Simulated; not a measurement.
# LiHfTe2: the cost of one run

Method: DFT PBE+D3(BJ), scalar-relativistic, plane waves, PAW.

6 further runs of the same task are left out: 6 set aside as unsound or not needed.

## Step 1: The structure to begin with

It takes space group P-3m1 (No. 164, trigonal). The conventional cell has a = 3.905 Å, b = 3.905 Å, c = 32.000 Å, α = 90.00°, β = 90.00°, γ = 120.00°. Hf (site symmetry -3m) is surrounded by 6 Te at 2.88 Å. Te (site symmetry 3m) is surrounded by 3 Hf at 2.88 Å.

As a file:

```xyz
3
Lattice="3.9048 0.0000 0.0000 -1.9524 3.3817 0.0000 0.0000 0.0000 32.0000" Properties=species:S:1:pos:R:3 pbc="T T T"
Hf    0.0000    0.0000   16.0000
Te    0.0000    2.2545   17.7950
Te    1.9524    1.1272   14.2050
```

This sheet was relaxed beforehand with the same method; its gap on the mesh is none (metal).

## Step 2: Setting up the map

Atoms count from 1 in the order of the input.

Li is moved over the surface cell; relaxed at each place: the height of the adsorbate's atoms; substrate rigid; the origin of the map has the adsorbate above Te2.

First coordinate, position of Li4 along the first surface vector, from above Te2: 6 values from 0.000 to 0.833, periodic. Second coordinate, position of Li4 along the second surface vector, from above Te2: 6 values from 0.000 to 0.833, periodic.

Relaxed at each point: the height of the adsorbate's atoms; substrate rigid. Points are written as (first, second).

The two vectors of the plane (Å): (3.905, 0.000, 0.000); (-1.952, 3.382, 0.000).

## Step 3: Point (0/6, 0/6) of the map's two axes

Contents of input.yaml:

```yaml
crystal:
  lattice:
    - [3.9048266016, 0.0, 0.0]
    - [-1.9524133008, 3.3816790344, 0.0]
    - [0.0, 0.0, 19.0899903394]
  atoms:
    - { symbol: Hf, position: [0.0, 0.0, 0.303561975] }
    - { symbol: Te, position: [0.3333333333, 0.6666666667, 0.3975900566] }
    - { symbol: Te, position: [0.6666666667, 0.3333333333, 0.2095338934] }
    - { symbol: Li, position: [0.3333333333, 0.6666666667, 0.5369300957], spin: 1.0 }
basis:
  ecutwfc: 420
kpoints:
  mp_grid: { grid: [9, 9, 1] }
hamiltonian:
  xc: pbe
  pseudopotentials: { kind: paw, paw: { folder: soft_1 } }
  dispersion: d3bj
scf:
  occupations: { method: gaussian, width: 0.1 }
output:
  forces: true
  eigenvalues: true
  populations: true
magnetization:
  spin_polarized: true
relax:
  adjacent_minimum: "off"
  f_tol: 0.025
  max_steps: 16
  constraints: [{ sites: [0, 1, 2] }, { sites: [3], fix: xy }]
efield:
  axis: 3
  dipole_correction: true
  ramp_width: 0.04
```

The run is started by

```console
dft run input.yaml --threads 1 --pin off --max-ram 3072MiB --backend cpu --events-out ev --progress --plain --runs-dir out
```

Q: Estimate wall time and peak memory on 1 thread of Arm Neoverse V1, shared host.

About 98 s, with a peak of 0.55 GiB.
